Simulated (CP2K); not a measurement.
# C2H6OSSi (SMILES C[SiH](S)C=O): PM6

What is the energy change on altering one bond length of C2H6OSSi at PM6? 

The results are computed with CP2K 2026.2.

2 further runs of the same task are left out: 2 set aside as unsound or not needed.

### 1 The structure to begin with

C2H6OSSi: 11 atoms, total charge 0, spin state singlet. As SMILES, `C[SiH](S)C=O`. The shape is that of a GFN2-xTB optimisation. This is one conformer, not always the lowest.

Bond lengths: C1–Si2 1.892 Å, Si2–S3 2.163 Å, Si2–C4 1.925 Å, C4–O5 1.204 Å, C1–H6 1.087 Å, C1–H7 1.089 Å, C1–H8 1.086 Å, Si2–H9 1.456 Å, S3–H10 1.326 Å, C4–H11 1.111 Å. Some angles: C1–Si2–S3 111.8°, C1–Si2–C4 109.7°, S3–Si2–C4 105.2°, Si2–C4–O5 123.3°, C1–Si2–H9 116.8°, S3–Si2–H9 103.1°, C4–Si2–H9 109.5°, Si2–C1–H6 111.8°, Si2–C1–H7 110.7°, Si2–C1–H8 110.9°.

### 2 Energy and forces at PM6

Contents of gas.inp:

```
&GLOBAL
 PROJECT_NAME gas
 RUN_TYPE ENERGY_FORCE
 PRINT_LEVEL MEDIUM
&END

&FORCE_EVAL
 METHOD Quickstep
 &DFT
  &QS
   METHOD PM6
   EPS_DEFAULT 1.0E-10
   &SE
    &COULOMB
     CUTOFF [angstrom] 50
     RC_RANGE [angstrom] 0
    &END
    &EXCHANGE
     CUTOFF [angstrom] 50
     RC_RANGE [angstrom] 0
    &END
   &END
  &END
  &POISSON
   PERIODIC NONE
   POISSON_SOLVER ANALYTIC
  &END
  &SCF
   SCF_GUESS ATOMIC
   EPS_SCF 1.0E-07
   MAX_SCF 80
   ADDED_MOS 8
   &DIAGONALIZATION
    ALGORITHM STANDARD
   &END
   &MIXING
    METHOD DIRECT_P_MIXING
    ALPHA 0.4
   &END
  &END
  &PRINT
   &MOMENTS
    PERIODIC F
    REFERENCE COM
    MAX_MOMENT 1
   &END
   &MO ON
    ENERGIES T
    OCCUPATION_NUMBERS T
    NDIGITS 6
    &EACH
     QS_SCF 0
    &END
    ADD_LAST NUMERIC
   &END
   &HIRSHFELD OFF
   &END
  &END
 &END
 &SUBSYS
  &CELL
   ABC 16.2 15.2 16
   PERIODIC NONE
  &END
  &COORD
   C      6.542970     8.380420     7.627765
   Si     8.360750     8.059160     8.043615
   S      8.590250     7.138770     9.987735
   C      9.096840     6.791360     6.796545
   O      8.426110     6.170450     6.012265
   H      6.009580     8.822560     8.465775
   H      6.040280     7.452810     7.360035
   H      6.452660     9.054280     6.780335
   H      9.232120     9.223380     8.124195
   H      8.031510     5.976620     9.679945
   H     10.190420     6.602900     6.846395
  &END
 &END
 &PRINT
  &FORCES ON
  &END
 &END
&END
```

On the command line:

```bash
OMP_NUM_THREADS=1 cp2k.psmp -i gas.inp -o gas.out
```

The program printed:

```text
CP2K| version string:                                       CP2K version 2026.2
[...]
 GLOBAL| Method name                                                        CP2K
[...]
 GLOBAL| Run type                                                   ENERGY_FORCE
[...]
                             - Atoms:                                         11
[...]
                             - Spherical basis functions:                     36
[...]
 Number of electrons:                                                         30
[...]
     1 P_Mix/Diag. 0.40E+00    0.0     0.80336862       -24.9432744366 -2.49E+01
[...]
    38 DIIS/Diag.  0.95E-07    0.0     0.00000010       -31.8144000544 -2.84E-14
  *** SCF run converged in    38 steps ***
  Core-core repulsion energy [eV]:                           1900.36304953293620
  Core Hamiltonian energy [eV]:                             -1386.40210764247240
  Two-electron integral energy [eV]:                        -2759.34958787265350
  Electronic energy [eV]:                                   -2766.07690157879915
  Total energy [eV]:                                         -865.71385204586284
  Atomic reference energy [eV]:                               863.72286731234931
  Heat of formation [kcal/mol]:                               -45.91320231746541
[...]
 SE_DIPOLE| Moment [Debye]          0.09781590      -1.77282589      -0.25950269
 SE_DIPOLE| Derivative [a.u.]       0.00000000       0.00000000       0.00000000
 ENERGY| Total FORCE_EVAL ( QS ) energy [hartree]            -31.814400054383086
 FORCES| Atomic forces [hartree/bohr]
 FORCES|   Atom     x               y               z               |f|
 FORCES|      1  2.91335534E-02 -2.37234066E-03  6.62933888E-03   2.99723217E-02
 FORCES|      2 -2.03154315E-02  1.50315109E-03  8.88058093E-03   2.22225322E-02
 FORCES|      3  6.55488530E-03  1.41959970E-02 -3.63368959E-03   1.60529297E-02
 FORCES|      4  4.26037076E-03  1.16138233E-02  1.44814337E-02   1.90458282E-02
 FORCES|      5 -7.42248311E-03 -1.42480682E-02 -1.74426350E-02   2.37138403E-02
 FORCES|      6 -3.99976991E-03  2.77030435E-03  4.74470927E-03   6.79595554E-03
 FORCES|      7 -3.83541279E-03 -5.89463243E-03 -2.01572613E-03   7.31575250E-03
 FORCES|      8 -1.33219911E-03  4.75791471E-03 -6.42885409E-03   8.10818548E-03
 FORCES|      9  7.87931000E-04  3.95297407E-03 -3.41726445E-03   5.28436709E-03
 FORCES|     10 -7.39209572E-03 -1.57874109E-02 -2.58241970E-04   1.74342224E-02
 FORCES|     11  3.56065167E-03 -4.91712204E-04 -1.53965156E-03   3.91031305E-03
 FORCES| Sum    -8.60422844E-16 -5.82867088E-16 -2.28983499E-16
 FORCES| Total atomic force                                       1.06418746E-15
[...]
```

Run time: 1.2 s. Hardware: 1 thread of AMD EPYC 7R43 (Zen 3), shared host; peak memory 0.18 GiB.

### 3 The distorted shape at the same level

Contents of calc.inp:

```
&GLOBAL
  PROJECT calc
  RUN_TYPE ENERGY_FORCE
  PRINT_LEVEL MEDIUM
&END GLOBAL

&FORCE_EVAL
  METHOD Quickstep
  &DFT
    CHARGE 0
    MULTIPLICITY 1
    &QS
      METHOD PM6
      EPS_DEFAULT 1.0E-10
      &SE
        &COULOMB
          CUTOFF [angstrom] 50
          RC_RANGE [angstrom] 0
        &END COULOMB
        &EXCHANGE
          CUTOFF [angstrom] 50
          RC_RANGE [angstrom] 0
        &END EXCHANGE
      &END SE
    &END QS
    &POISSON
      PERIODIC NONE
      POISSON_SOLVER ANALYTIC
    &END POISSON
    &SCF
      SCF_GUESS ATOMIC
      EPS_SCF 1.0E-07
      MAX_SCF 80
      ADDED_MOS 8
      &DIAGONALIZATION
        ALGORITHM STANDARD
      &END DIAGONALIZATION
      &MIXING
        METHOD DIRECT_P_MIXING
        ALPHA 0.4
      &END MIXING
    &END SCF
    &PRINT
      &MOMENTS
        PERIODIC F
        REFERENCE COM
        MAX_MOMENT 1
      &END MOMENTS
      &MO ON
        ENERGIES T
        OCCUPATION_NUMBERS T
        NDIGITS 6
        &EACH
          QS_SCF 0
        &END EACH
        ADD_LAST NUMERIC
      &END MO
      &HIRSHFELD OFF
      &END HIRSHFELD
    &END PRINT
  &END DFT
  &SUBSYS
    &CELL
      ABC [angstrom] 16.2 15.3 16.2
      PERIODIC NONE
    &END CELL
    &COORD
      C      6.542970     8.476438     7.630563
      Si     8.360750     8.155178     8.046413
      S      8.613199     7.142752    10.184937
      C      9.096840     6.887378     6.799343
      O      8.426110     6.266468     6.015063
      H      6.009580     8.918578     8.468573
      H      6.040280     7.548828     7.362833
      H      6.452660     9.150298     6.783133
      H      9.232120     9.319398     8.126993
      H      8.054459     5.980602     9.877147
      H     10.190420     6.698918     6.849193
    &END COORD
  &END SUBSYS
  &PRINT
    &FORCES ON
    &END FORCES
  &END PRINT
&END FORCE_EVAL
```

On the command line:

```bash
OMP_NUM_THREADS=1 cp2k.psmp calc.inp > calc.out
```

The program printed:

```text
CP2K| version string:                                       CP2K version 2026.2
[...]
 GLOBAL| Method name                                                        CP2K
[...]
 GLOBAL| Run type                                                   ENERGY_FORCE
[...]
                             - Atoms:                                         11
[...]
                             - Spherical basis functions:                     36
[...]
 Number of electrons:                                                         30
[...]
     1 P_Mix/Diag. 0.40E+00    0.0     0.80831043       -24.9869720862 -2.50E+01
[...]
    43 DIIS/Diag.  0.89E-07    0.0     0.00000009       -31.8040449472  0.00E+00
  *** SCF run converged in    43 steps ***
  Core-core repulsion energy [eV]:                           1871.44038191622894
  Core Hamiltonian energy [eV]:                             -1385.13641813435720
  Two-electron integral energy [eV]:                        -2703.47207806450615
  Electronic energy [eV]:                                   -2736.87245716661027
  Total energy [eV]:                                         -865.43207525038133
  Atomic reference energy [eV]:                               863.72286731234931
  Heat of formation [kcal/mol]:                               -39.41527453251364
[...]
 SE_DIPOLE| Moment [Debye]          0.20934312      -2.17294807       0.77468734
 SE_DIPOLE| Derivative [a.u.]       0.00000000       0.00000000       0.00000000
 ENERGY| Total FORCE_EVAL ( QS ) energy [hartree]            -31.804044947235035
 FORCES| Atomic forces [hartree/bohr]
 FORCES|   Atom     x               y               z               |f|
 FORCES|      1  2.94257535E-02 -2.60215128E-03  7.68813116E-03   3.05246379E-02
 FORCES|      2 -1.65861817E-02 -1.36491985E-02  3.99394544E-02   4.53493336E-02
 FORCES|      3  1.42988166E-03  2.92181246E-02 -3.78135575E-02   4.78080380E-02
 FORCES|      4  4.07665090E-03  8.70273488E-03  1.43723153E-02   1.72893066E-02
 FORCES|      5 -6.84207795E-03 -1.28836173E-02 -1.64759961E-02   2.20059099E-02
 FORCES|      6 -4.23207169E-03  2.74235339E-03  5.22178241E-03   7.25933499E-03
 FORCES|      7 -4.04684874E-03 -6.24152011E-03 -1.89804652E-03   7.67698760E-03
 FORCES|      8 -1.45709139E-03  4.81105728E-03 -6.46098386E-03   8.18618959E-03
 FORCES|      9  9.68725868E-04  3.37878170E-03 -2.09063931E-03   4.08966604E-03
 FORCES|     10 -6.30910077E-03 -1.32801995E-02 -1.23351278E-03   1.47543216E-02
 FORCES|     11  3.57236034E-03 -1.96365130E-04 -1.24894713E-03   3.78948368E-03
 FORCES| Sum    -8.32667268E-17 -2.35922393E-16 -7.28583860E-16
 FORCES| Total atomic force                                       7.70342238E-16
[...]
```

Wall time 1.3 s (1 thread of AMD EPYC 7R43 (Zen 3), shared host); peak memory 0.18 GiB.

### 4 What came out

At PM6:

| quantity | value |
| --- | --- |
| first shape: total energy | -31.81440 Eh |
| first shape: dipole moment | 1.79 D |
| first shape: HOMO energy | -8.93 eV |
| first shape: LUMO energy | -0.77 eV |
| first shape: HOMO–LUMO gap | 8.16 eV |
| first shape: heat of formation at this unrelaxed shape | -45.9 kcal/mol |
| first shape: largest force on an atom | 1.541 eV/Å |
| distorted shape: total energy | -31.80404 Eh |
| distorted shape: dipole moment | 2.32 D |
| distorted shape: HOMO energy | -9.04 eV |
| distorted shape: LUMO energy | -0.93 eV |
| distorted shape: HOMO–LUMO gap | 8.10 eV |
| distorted shape: heat of formation at this unrelaxed shape | -39.4 kcal/mol |
| distorted shape: largest force on an atom | 2.458 eV/Å |
| energy change with the Si2–S3 bond stretched from 2.163 to 2.380 Å | 0.282 eV |

In words: With the Si2–S3 bond stretched from 2.163 to 2.380 Å the energy rises by 0.28 eV (27.2 kJ/mol). The first shape isn't relaxed at this level, so the change isn't measured from a minimum. The largest force (first shape) is 1.54 eV/Å: the shape isn't a stationary point for this species at this level.
